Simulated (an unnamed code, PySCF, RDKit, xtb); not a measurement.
# Which structure has the formula C2H3LiN+?

Task: start from the formula C2H3LiN+ (charge +1), draw up candidate structures, narrow them down in stages, and characterise the one that lies lowest at 298.15 K.

The funnel: GFN2-xTB relaxations, single points with a density functional, relaxations at r2SCAN-D4/def2-SVP, harmonic vibrations, and a last energy at a higher level. All values are calculated.

4 further runs of the same task are left out: 4 set aside as unsound or not needed.

**1. Possible bonding patterns**

All bonding patterns within simple valence rules are listed by program: one Lewis structure each, at most two rings and one unusual centre or charged pair. O–O, O–halogen and N–halogen bonds and N–N–N chains are not drawn. That gives 59 candidates, of which 1 could not be built in three dimensions.

c007 [Li-]1[CH2][C+]=[NH+]1; c011 [Li][C]([CH2+])=N; c013 [Li][NH+]1[C]C1 (triplet); c063 [Li][NH+]=C=C; c085 [Li]/[N]=C\[CH2+]; c105 [Li][N+](=[C])C (triplet); c120 [Li][C](=[C])[NH3+] (triplet); c124 [Li][C]1=[NH+]C1; c126 C#[N+][Li-][CH2+]; c174 [Li-]1[CH+]C=[NH+]1; c181 [Li][CH-][NH+]=[CH+]; c215 [Li][C@@H]1C=[NH+]1; c236 [Li-]1[CH]=[NH+][CH+]1; c239 [Li][CH]=[N+]=C; c248 [Li-]1[C+]2C[N@H+]12; c272 [Li][C@@H]1[C][NH2+]1; c290 [Li][CH2][NH+]=[C] (triplet); c293 [Li][N+]#CC; c308 [Li][N+](=[CH-])[CH2+]; c324 [Li][NH2+]C#C; c378 [Li][N+]1=CC1; c422 [Li][C]#C[NH3+]; c423 [Li][C](=[C])[NH3+]; c431 [Li][C@@H]1[C][NH2+]1 (triplet); c443 [Li]/[C-]=[NH+]/[CH2+]; c446 [Li][C](=[CH+])N; c460 [Li][C]1=C[NH2+]1; c523 [Li-]1[C+]=C[NH2+]1; c535 [CH+]=[N+]1[Li-][CH2]1; c562 [Li][CH2][NH+]=[C]; c575 [Li-]1[C+]2[NH2+][C@H]12; c585 [Li]/[C-]=[NH+]\[CH2+]; c636 [Li]/[N]=C/[CH2+]; c658 [NH3+][C]1=[C+][Li-]1; c662 [Li][NH2+]C=[C] (triplet); c665 [CH2+][Li-][C]#[NH+]; c673 [C+]#[C][Li-][NH3+]; c713 C[N+]1=[C+][Li-]1; c741 [CH+]=[C]1[Li-][NH2+]1; c756 [Li][N+](=[C])C; and 18 more.

Candidates are built by distance geometry, with a force field where one applies, in up to four conformers (letters a to d). 16 starts with atoms placed at random are added, to find patterns that the rules miss.

**2. Cheap relaxation of all starts**

All 80 starts are relaxed the same way. One of them, c885 (atoms placed at random), in full:

File start.xyz:

```xyz
7
c885
C      0.714720     0.894810    -0.452560
C     -1.565600    -0.092430    -0.588320
Li    -1.140070    -0.399910     1.238000
N      0.809530    -0.184410    -1.486180
H     -0.210800    -0.879470    -1.561510
H      1.727340    -0.289790    -1.387100
H      0.805050     0.935050    -1.406300
```

The run is started by

```
$ xtb start.xyz --gfn 2 --opt --chrg 1
```

Output (excerpt; [...] marks lines left out):

```text
* xtb version 6.7.1
[...]
          :  # basis functions                  19          :
[...]
          :  # electrons                        16          :
[...]
          :  Hamiltonian                  GFN2-xTB          :
[...]
          :  net charge                          1          :
          :  unpaired electrons                  0          :
[...]
   *** convergence criteria satisfied after 41 iterations ***
[...]
   *** GEOMETRY OPTIMIZATION CONVERGED AFTER 29 ITERATIONS ***
[...]
   *** convergence criteria satisfied after 3 iterations ***
[...]
         ::                     SUMMARY                     ::
         :::::::::::::::::::::::::::::::::::::::::::::::::::::
         :: total energy              -8.498091117434 Eh    ::
         :: gradient norm              0.000485369781 Eh/a0 ::
         :: HOMO-LUMO gap              5.331558086133 eV    ::
         ::.................................................::
         :: SCC energy                -8.674502165138 Eh    ::
         :: -> isotropic ES            0.118264287224 Eh    ::
         :: -> anisotropic ES         -0.008646349075 Eh    ::
         :: -> anisotropic XC          0.003733654279 Eh    ::
         :: -> dispersion             -0.002060254898 Eh    ::
         :: repulsion energy           0.176411047704 Eh    ::
         :: add. restraining           0.000000000000 Eh    ::
         :: total charge               1.000000000000 e     ::
         :::::::::::::::::::::::::::::::::::::::::::::::::::::
[...]
         8        2.0000           -0.5442130             -14.8088 (HOMO)
         9                         -0.3482818              -9.4772 (LUMO)
[...]
     #   Z          covCN         q      C6AA      α(0)
     1   6          1.899    -0.029    31.888     9.120
     2   6          1.746    -0.245    38.652    10.056
     3   3          0.775     0.569    40.443    20.308
     4   7          3.485    -0.084    22.865     7.102
     5   1          0.859     0.263     0.835     1.431
     6   1          0.859     0.263     0.835     1.432
     7   1          0.859     0.263     0.835     1.432
[...]
     #   Z sym  total        # sym  WBO       # sym  WBO       # sym  WBO
 ---------------------------------------------------------------------------
     1   6      3.865 --     2      2.886     4      0.917
     2   6      3.613 --     1      2.886     3      0.641
     3   3      0.722 --     2      0.641
     4   7      3.695 --     1      0.917     6      0.909     5      0.909
                             7      0.909
     5   1      0.931 --     4      0.909
     6   1      0.931 --     4      0.909
     7   1      0.931 --     4      0.909
 ---------------------------------------------------------------------------
[...]
molecular dipole:
                 x           y           z       tot (Debye)
 q only:       -0.359      -0.051      -0.713
   full:       -0.457      -0.061      -0.593       1.910
molecular quadrupole (traceless):
[...]
          | TOTAL ENERGY               -8.498091117434 Eh   |
          | GRADIENT NORM               0.000485369781 Eh/α |
          | HOMO-LUMO GAP               5.331558086133 eV   |
           -------------------------------------------------
[...]
```

**3. What the search left**

80 of the 80 relaxations converged; 51 ended on a minimum already found. 29 distinct structures remain, the lowest 22 here:

| label | start | SMILES after | spin | energy (kcal/mol) | note |
| --- | --- | --- | --- | --- | --- |
| c610 | random and drawn | [Li][N+]#CC | singlet | 0.0 |  |
| c756a | drawn and random | [Li][C]#[N+]C | singlet | 21.7 | bonds changed |
| c447 | random and drawn | [Li][NH+]=C=C | singlet | 26.2 |  |
| c850a | drawn | [Li][CH2]C#[NH+] | singlet | 35.0 |  |
| c983a | drawn | [Li][CH][C][NH2] ‡ | singlet | 38.3 |  |
| c781 | random and drawn | [Li][N+]1=CC1 | singlet | 39.8 |  |
| c940b | drawn | [CH][C]1[Li][NH2]1 ‡ | singlet | 40.9 | bonds changed |
| c239a | drawn | [Li][CH]=[N+]=C | singlet | 41.6 |  |
| c945a | drawn | [Li][CH2][N+]#C | singlet | 49.9 |  |
| c124a | drawn and random | [Li][C]1=[NH+]C1 | singlet | 58.4 |  |
| c022 | random and drawn | [Li][NH+]1C=C1 | singlet | 64.1 |  |
| c658a | drawn and random | [Li][C]#C[NH3+] | singlet | 65.4 | bonds changed |
| c384 | random | [Li][CH2]1[CH][N]1 ‡ | singlet | 67.4 |  |
| c272a | drawn and random | [Li][C]1=C[NH2+]1 | singlet | 70.6 | bonds changed |
| c085a | drawn | [Li]/[N]=C\[CH2+] | singlet | 85.3 |  |
| c562b | drawn | [Li][CH2]1[C][NH]1 ‡ | singlet | 91.1 | bonds changed |
| c585a | drawn | [Li]/[C-]=[NH+]\[CH2+] | singlet | 106.9 |  |
| c662b | drawn | [Li][C][CH][NH2] ‡ | triplet | 113.8 | bonds changed |
| c290b | drawn | [Li][C][NH][CH2] ‡ | triplet | 114.6 | bonds changed |
| c201 | random | [H][H][Li]1[C]2[CH][N]12 ‡ | singlet | 115.3 | loosely bound |
| c274 | random | [H][H][Li][C]1[CH][N]1 ‡ | singlet | 115.6 | loosely bound |
| c126a | drawn | [CH][N][Li][CH2] ‡ | singlet | 120.1 |  |

‡ marks the bonded skeleton alone, with all bonds drawn single: no Lewis structure was assigned that passes a check against the bond lengths.

GFN2-xTB has no spin polarisation, so it can't rank spin states and is rough for open shells.

**4. Single points on the low minima**

A choice of the minima (the low ones first, few conformers of a pattern, up to a cap) and the lowest that fell apart get a single point at r2SCAN-D4/def2-SVP on the tight-binding geometry, and one at HF/STO-3G for comparison. The lowest singlets are also tried as triplets at the same geometry (label ending in t). The first, c610:

File input.yaml:

```yaml
crystal:
  periodic: [false, false, false]
  atoms:
    - {symbol: C, position_ang: [-0.766224, -0.485353, -0.327603]}
    - {symbol: C, position_ang: [-0.859501, 0.484210, 0.692452]}
    - {symbol: Li, position_ang: [-0.564576, -2.553342, -2.507403]}
    - {symbol: "N", position_ang: [-0.690079, -1.275365, -1.159604]}
    - {symbol: H, position_ang: [-0.707221, 1.479689, 0.272149]}
    - {symbol: H, position_ang: [-1.846059, 0.439814, 1.156616]}
    - {symbol: H, position_ang: [-0.099181, 0.297737, 1.452383]}
basis:
  gaussian:
    orbitals: def2-SVP
total_charge: 1
hamiltonian:
  xc: r2scan
  dispersion: d4
scf:
  lower_state_search: off
```

The run is started by

```
$ dft run input.yaml --threads 1 --pin off --max-ram 2610MiB --events-out events.jsonl --progress --plain --runs-dir runs
```

Output:

```text
Warning: RAYON_NUM_THREADS=1 ignored (pool sized by the plan → 1); use --threads N
Functional definition: r2SCAN
  name "r2SCAN"
  parameter k0 = 0.174
  parameter k1 = 0.065
  parameter a1 = 4.9479
  exchange = r2scan_x(k0 = k0, k1 = k1, a1 = a1)
  correlation = r2scan_c
these checks for a lower state are left out or cut short: stability, starts, cluster_reference, orbital_swaps, neighbouring_geometries, increment
798 factors; their error is unknown
mean field evaluation 1: about -3795.2782 eV, gradient 7.2e1 eV
mean field evaluation 2: about -3785.0740 eV, gradient 9.4e1 eV
mean field evaluation 4: about -3807.3674 eV, gradient 3.7e0 eV
mean field evaluation 8: about -3807.3705 eV, gradient 1.5e-1 eV
mean field -3807.37050166 eV, -139.9182852075 hartree, gradient 8.5e-6 eV, S^2 0.000000; 0 other end points of the search recorded, 0 dependent functions left out
reference -3807.37051372 eV, -139.9182856509 hartree; 12, 12 occupied and 54, 54 virtual orbitals, 798 factors
Total energy: -3807.38923899 eV, -139.9189737918 hartree
Checks for a lower state left out: stability, starts, cluster_reference, orbital_swaps, neighbouring_geometries, increment
```

Run time: 1.5 s. Hardware: 1 thread of Arm Neoverse V2, shared host.

Relative energies in kcal/mol, each column from its lowest structure that stays in one piece:

| label | SMILES | spin | GFN2-xTB | HF/STO-3G | r2SCAN-D4/def2-SVP |
| --- | --- | --- | --- | --- | --- |
| c610 | [Li][N+]#CC | singlet | 0.0 | 0.0 | 0.0 |
| c756a | [Li][C]#[N+]C | singlet | 21.7 | 25.4 | 26.2 |
| c447 | [Li][NH+]=C=C | singlet | 26.2 | 53.2 | 30.4 |
| c850a | [Li][CH2]C#[NH+] | singlet | 35.0 | 76.2 | 42.9 |
| c447t | [Li][NH+]=C=C | triplet | – | – | 129.8 |
| c201 | [H][H][Li]1[C]2[CH][N]12 ‡ | singlet | 115.3 | 148.8 | 132.2 |
| c610t | [Li][N+]#CC | triplet | – | – | 153.1 |
| c756at | [Li][C]#[N+]C | triplet | – | – | 174.1 |

‡ marks the bonded skeleton alone, with all bonds drawn single: no Lewis structure was assigned that passes a check against the bond lengths.

**5. Relaxing the best candidates**

3 candidates are relaxed at r2SCAN-D4/def2-SVP (chosen among the lowest in one piece). The first, c610:

File input.yaml:

```yaml
crystal:
  periodic: [false, false, false]
  atoms:
    - {symbol: C, position_ang: [-0.766224, -0.485353, -0.327603]}
    - {symbol: C, position_ang: [-0.859501, 0.484210, 0.692452]}
    - {symbol: Li, position_ang: [-0.564576, -2.553342, -2.507403]}
    - {symbol: N, position_ang: [-0.690079, -1.275365, -1.159604]}
    - {symbol: H, position_ang: [-0.707221, 1.479689, 0.272149]}
    - {symbol: H, position_ang: [-1.846059, 0.439814, 1.156616]}
    - {symbol: H, position_ang: [-0.099181, 0.297737, 1.452383]}
basis:
  gaussian: {orbitals: def2-SVP}
total_charge: 1
relax: {f_tol: 0.003}
hamiltonian: {xc: {name: r2SCAN}, dispersion: d4}
scf: {lower_state_search: "off"}
```

The run is started by

```
$ dft run input.yaml --threads 1 --pin off --max-ram 2610MiB --events-out events.jsonl --progress --plain --runs-dir runs
```

Output (excerpt; [...] marks lines left out):

```text
Warning: RAYON_NUM_THREADS=1 ignored (pool sized by the plan → 1); use --threads N
[...]
[... 2 set-up lines as earlier in the session ...]
[...]
798 factors; their error is unknown
[...]
mean field -3807.37050157 eV, -139.9182852042 hartree, gradient 9.2e-7 eV, S^2 0.000000; 0 other end points of the search recorded, 0 dependent functions left out
[...]
reference -3807.37051363 eV, -139.9182856476 hartree; 12, 12 occupied and 54, 54 virtual orbitals, 798 factors
relax step   1: F+E_penalty+E_count = -3807.38922684 eV  Δ(F+E_penalty+E_count) = +0.000e0 eV  max|allowed force component| = 9.189e-1 eV/Å  Δτ_max = 0.0000 Å  (15 SCF iters, accepted)
[...]
relax step   4: F+E_penalty+E_count = -3807.42581548 eV  Δ(F+E_penalty+E_count) = -1.553e-4 eV  max|allowed force component| = 1.353e-2 eV/Å  Δτ_max = 0.0037 Å  (14 SCF iters, accepted)
[...]
relax step   5: F+E_penalty+E_count = -3807.42582128 eV  Δ(F+E_penalty+E_count) = -5.800e-6 eV  max|allowed force component| = 1.501e-3 eV/Å  Δτ_max = 0.0004 Å  (13 SCF iters, accepted)
Total energy: -3807.42583348 eV, -139.9203186143 hartree
Atom 0 at    -0.765318    -0.491549    -0.334721 Å, force    -0.000258     0.001255     0.000396 eV/Å
Atom 1 at    -0.861065     0.499089     0.707965 Å, force    -0.000126     0.001049     0.001501 eV/Å
Atom 2 at    -0.560958    -2.594995    -2.550490 Å, force    -0.000257     0.000404     0.000646 eV/Å
Atom 3 at    -0.688187    -1.289412    -1.174862 Å, force     0.000535    -0.001095    -0.000952 eV/Å
Atom 4 at    -0.707264     1.502837     0.282597 Å, force    -0.000013    -0.000678    -0.000311 eV/Å
Atom 5 at    -1.856979     0.452586     1.174972 Å, force     0.000252    -0.000489    -0.000613 eV/Å
Atom 6 at    -0.093069     0.308833     1.473528 Å, force    -0.000134    -0.000446    -0.000667 eV/Å
Dipole moment:     0.097573    -1.001443    -1.055167 e Å
Checks for a lower state left out: stability, starts, cluster_reference, orbital_swaps, neighbouring_geometries, increment
```

It took 10 s on 1 thread of Arm Neoverse V2, shared host.

Energy change by step (eV): 0.0000, -0.0323, -0.0364, -0.0366, -0.0366.

After the run. Bond lengths: C1–C2 1.441 Å, C1–N4 1.161 Å, Li3–N4 1.901 Å, C2–H5 1.101 Å, C2–H6 1.101 Å, C2–H7 1.101 Å. Angles: C2–C1–N4 180.0°, C1–N4–Li3 180.0°, C1–C2–H5 109.7°, C1–C2–H6 109.7°, C1–C2–H7 109.7°, H5–C2–H6 109.2°, H5–C2–H7 109.2°, H6–C2–H7 109.2°.

**6. After refinement**

| label | spin | r2SCAN-D4/def2-SVP (kcal/mol) | r2SCAN-D4/def2-SVP, relaxed (kcal/mol) | time |
| --- | --- | --- | --- | --- |
| c610 | singlet | 0.0 | 0.0 | 10 s |
| c756a | singlet | 26.2 | 26.1 | 12 s |
| c447 | singlet | 30.4 | 30.2 | 25 s |

c610: Bond lengths: C1–C2 1.441 Å, C1–N4 1.161 Å, Li3–N4 1.901 Å, C2–H5 1.101 Å, C2–H6 1.101 Å, C2–H7 1.101 Å. Angles: C2–C1–N4 180.0°, C1–N4–Li3 180.0°, C1–C2–H5 109.7°, C1–C2–H6 109.7°, C1–C2–H7 109.7°, H5–C2–H6 109.2°, H5–C2–H7 109.2°, H6–C2–H7 109.2°.

c756a: Bond lengths: C1–Li3 2.064 Å, C1–N4 1.164 Å, C2–N4 1.415 Å, C2–H5 1.099 Å, C2–H6 1.099 Å, C2–H7 1.099 Å. Angles: Li3–C1–N4 180.0°, C1–N4–C2 180.0°, N4–C2–H5 109.2°, N4–C2–H6 109.2°, N4–C2–H7 109.2°, H5–C2–H6 109.7°, H5–C2–H7 109.7°, H6–C2–H7 109.7°.

c447: Bond lengths: C1–C2 1.301 Å, C2–N4 1.250 Å, Li3–N4 1.956 Å, C1–H5 1.096 Å, N4–H6 1.032 Å, C1–H7 1.096 Å. Angles: C1–C2–N4 175.9°, C2–N4–Li3 123.7°, C2–C1–H5 120.4°, C2–C1–H7 120.4°, C2–N4–H6 112.9°, Li3–N4–H6 123.4°, H5–C1–H7 119.1°.

**7. Vibrations and thermal terms**

The lowest few in one piece go on as finalists. Harmonic vibrations at r2SCAN-D4/def2-SVP test each finalist and give the zero-point energy and the thermal terms. The first, c610:

File input.yaml:

```yaml
crystal:
  periodic: [false, false, false]
  atoms:
    - {symbol: C, position_ang: [-0.765318, -0.491549, -0.334721]}
    - {symbol: C, position_ang: [-0.861065, 0.499089, 0.707965]}
    - {symbol: Li, position_ang: [-0.560958, -2.594995, -2.550490]}
    - {symbol: "N", position_ang: [-0.688187, -1.289412, -1.174862]}
    - {symbol: H, position_ang: [-0.707264, 1.502837, 0.282597]}
    - {symbol: H, position_ang: [-1.856979, 0.452586, 1.174972]}
    - {symbol: H, position_ang: [-0.093069, 0.308833, 1.473528]}
basis:
  gaussian:
    orbitals: def2-SVP
hamiltonian:
  xc: r2scan
  dispersion: d4
scf:
  lower_state_search: "off"
total_charge: 1
phonons: {}
```

The run is started by

```
$ dft run input.yaml --threads 1 --pin off --max-ram 2610MiB --events-out events.jsonl --progress --plain --runs-dir runs
```

Output (excerpt; [...] marks lines left out):

```text
Warning: RAYON_NUM_THREADS=1 ignored (pool sized by the plan → 1); use --threads N
[... 2 set-up lines as earlier in the session ...]
[...]
798 factors; their error is unknown
[...]
mean field -3807.40714857 eV, -139.9196319565 hartree, gradient 1.4e-6 eV, S^2 0.000000; 0 other end points of the search recorded, 0 dependent functions left out
[...]
reference -3807.40716077 eV, -139.9196324049 hartree; 12, 12 occupied and 54, 54 virtual orbitals, 798 factors
[...]
798 factors; their error is unknown
mean field -3807.40710968 eV, -139.9196305275 hartree, gradient 1.9e-6 eV, S^2 0.000000; 0 other end points of the search recorded, 0 dependent functions left out
[...]
reference -3807.40712188 eV, -139.9196309759 hartree; 12, 12 occupied and 54, 54 virtual orbitals, 798 factors
[...]
798 factors; their error is unknown
[...]
Total energy: -3807.42583347 eV, -139.9203186142 hartree
Atom 0 at    -0.765318    -0.491549    -0.334721 Å, force    -0.000258     0.001326     0.000462 eV/Å
Atom 1 at    -0.861065     0.499089     0.707965 Å, force    -0.000150     0.001003     0.001518 eV/Å
Atom 2 at    -0.560958    -2.594995    -2.550490 Å, force    -0.000257     0.000407     0.000648 eV/Å
Atom 3 at    -0.688187    -1.289412    -1.174862 Å, force     0.000539    -0.001152    -0.001008 eV/Å
Atom 4 at    -0.707264     1.502837     0.282597 Å, force    -0.000009    -0.000656    -0.000321 eV/Å
Atom 5 at    -1.856979     0.452586     1.174972 Å, force     0.000278    -0.000485    -0.000623 eV/Å
Atom 6 at    -0.093069     0.308833     1.473528 Å, force    -0.000142    -0.000443    -0.000676 eV/Å
Dipole moment:     0.097573    -1.001444    -1.055167 e Å
Vibrations: 140.92 140.95 413.19 413.22 509.92 985.54 1021.16 1021.16 1365.81 1415.64 1415.65 2378.64 3048.72 3162.18 3162.20 cm⁻¹, zero-point energy 1.276721 eV
Checks for a lower state left out: stability, starts, cluster_reference, orbital_swaps, neighbouring_geometries, increment
```

Wall time 69 s (1 thread of Arm Neoverse V2, shared host).

**8. Thermal terms of the finalists**

At 298.15 K and 1 atm, ideal gas, rigid rotor and harmonic oscillator:

| label | SMILES | spin | point group | lowest mode (cm⁻¹) | zero-point (kcal/mol) | G − E (kcal/mol) |
| --- | --- | --- | --- | --- | --- | --- |
| c610 | [Li][N+]#CC | singlet | C3v | 141 | 29.4 | 13.6 |
| c756a | [Li][C]#[N+]C | singlet | C3v | 153 | 29.7 | 13.8 |
| c447 | [Li][NH+]=C=C | singlet | Cs | 138 | 28.9 | 12.3 |

**9. Last filter: a higher level**

Single points at CCSD(T)/def2-TZVPP on the refined geometries decide the order.

c610, CCSD(T)/def2-TZVPP:

Changes to input.yaml since step 7:

```diff
@@ -12,9 +12,8 @@
   gaussian:
-    orbitals: def2-SVP
-hamiltonian:
-  xc: r2scan
-  dispersion: d4
-scf:
-  lower_state_search: "off"
+    orbitals: def2-TZVPP
 total_charge: 1
-phonons: {}
+magnetization:
+  spin_polarized: false
+correlation:
+  method: ccsd_t
+  frozen_orbitals: {C: 1, Li: 0, "N": 1, H: 0}
```

The run is started by

```
$ dft run input.yaml --threads 1 --pin off --max-ram 2610MiB --events-out events.jsonl --progress --plain --runs-dir runs
```

Output (excerpt; [...] marks lines left out):

```text
Warning: RAYON_NUM_THREADS=1 ignored (pool sized by the plan → 1); use --threads N
Functional definition: HF
  name "HF"
[...]
954 factors; integrals over basis functions are off by at most 9.9e-4 eV
[...]
mean field -3790.13453265 eV, -139.2848750296 hartree, gradient 1.1e-6 eV, S^2 0.000000; 0 other end points of the search recorded, 0 dependent functions left out
3 core orbitals not correlated: weight in the atoms' cores, before any rotation towards them, 1.000 or more for the frozen orbitals, at most 0.000 for the correlated occupied ones
reference -3790.13453265 eV, -139.2848750296 hartree; 9, 9 occupied and 142, 142 virtual orbitals, 954 factors
second order -14.73827748 eV of doubles, -0.00000000 eV of singles
cycle   1  -14.73934336 eV  change   -1.1e-3 eV  update   9.4e-2
[...]
cycle   9  -15.25716893 eV  change   -2.2e-6 eV  update   7.3e-6
perturbative correction -0.67051556 eV, -0.0246409922 hartree
Total energy: -3806.06221714 eV, -139.8702066382 hartree
```

Run time: 34 s. Hardware: 1 thread of Arm Neoverse V2, shared host; peak memory 1.1 GiB.

**10. c756a at CCSD(T)/def2-TZVPP**

File input.yaml:

```yaml
crystal:
  periodic: [false, false, false]
  atoms:
    - symbol: C
      position_ang: [-2.789450, -0.690689, 1.000556]
    - symbol: C
      position_ang: [-0.445464, -1.629103, 0.472557]
    - symbol: Li
      position_ang: [-4.665562, 0.060191, 1.422979]
    - symbol: "N"
      position_ang: [-1.731663, -1.114142, 0.762308]
    - symbol: H
      position_ang: [0.313150, -1.013634, 0.976841]
    - symbol: H
      position_ang: [-0.380930, -2.665840, 0.832575]
    - symbol: H
      position_ang: [-0.281382, -1.603142, -0.614183]
basis:
  gaussian: {orbitals: def2-TZVPP}
total_charge: 1
correlation: {method: ccsd_t, frozen_orbitals: {C: 1, Li: 0, "N": 1, H: 0}}
```

The run is started by

```
$ dft run input.yaml --threads 1 --pin off --max-ram 2610MiB --events-out events.jsonl --progress --plain --runs-dir runs
```

Output (excerpt; [...] marks lines left out):

```text
Warning: RAYON_NUM_THREADS=1 ignored (pool sized by the plan → 1); use --threads N
[... 2 set-up lines as earlier in the session ...]
[...]
956 factors; integrals over basis functions are off by at most 1.0e-3 eV
[...]
mean field -3789.07164227 eV, -139.2458145283 hartree, gradient 2.7e-6 eV, S^2 0.000000; 0 other end points of the search recorded, 0 dependent functions left out
3 core orbitals not correlated: weight in the atoms' cores, before any rotation towards them, 1.000 or more for the frozen orbitals, at most 0.000 for the correlated occupied ones
reference -3789.07164227 eV, -139.2458145283 hartree; 9, 9 occupied and 142, 142 virtual orbitals, 956 factors
second order -14.63624532 eV of doubles, -0.00000000 eV of singles
cycle   1  -14.68694833 eV  change   -5.1e-2 eV  update   9.4e-2
[...]
cycle   9  -15.21993087 eV  change    4.8e-6 eV  update   7.6e-6
perturbative correction -0.66886534 eV, -0.0245803478 hartree
Total energy: -3804.96043848 eV, -139.8297170192 hartree
```

It took 34 s on 1 thread of Arm Neoverse V2, shared host; peak memory 1.1 GiB.

(Part 1 of 2 ends here.)
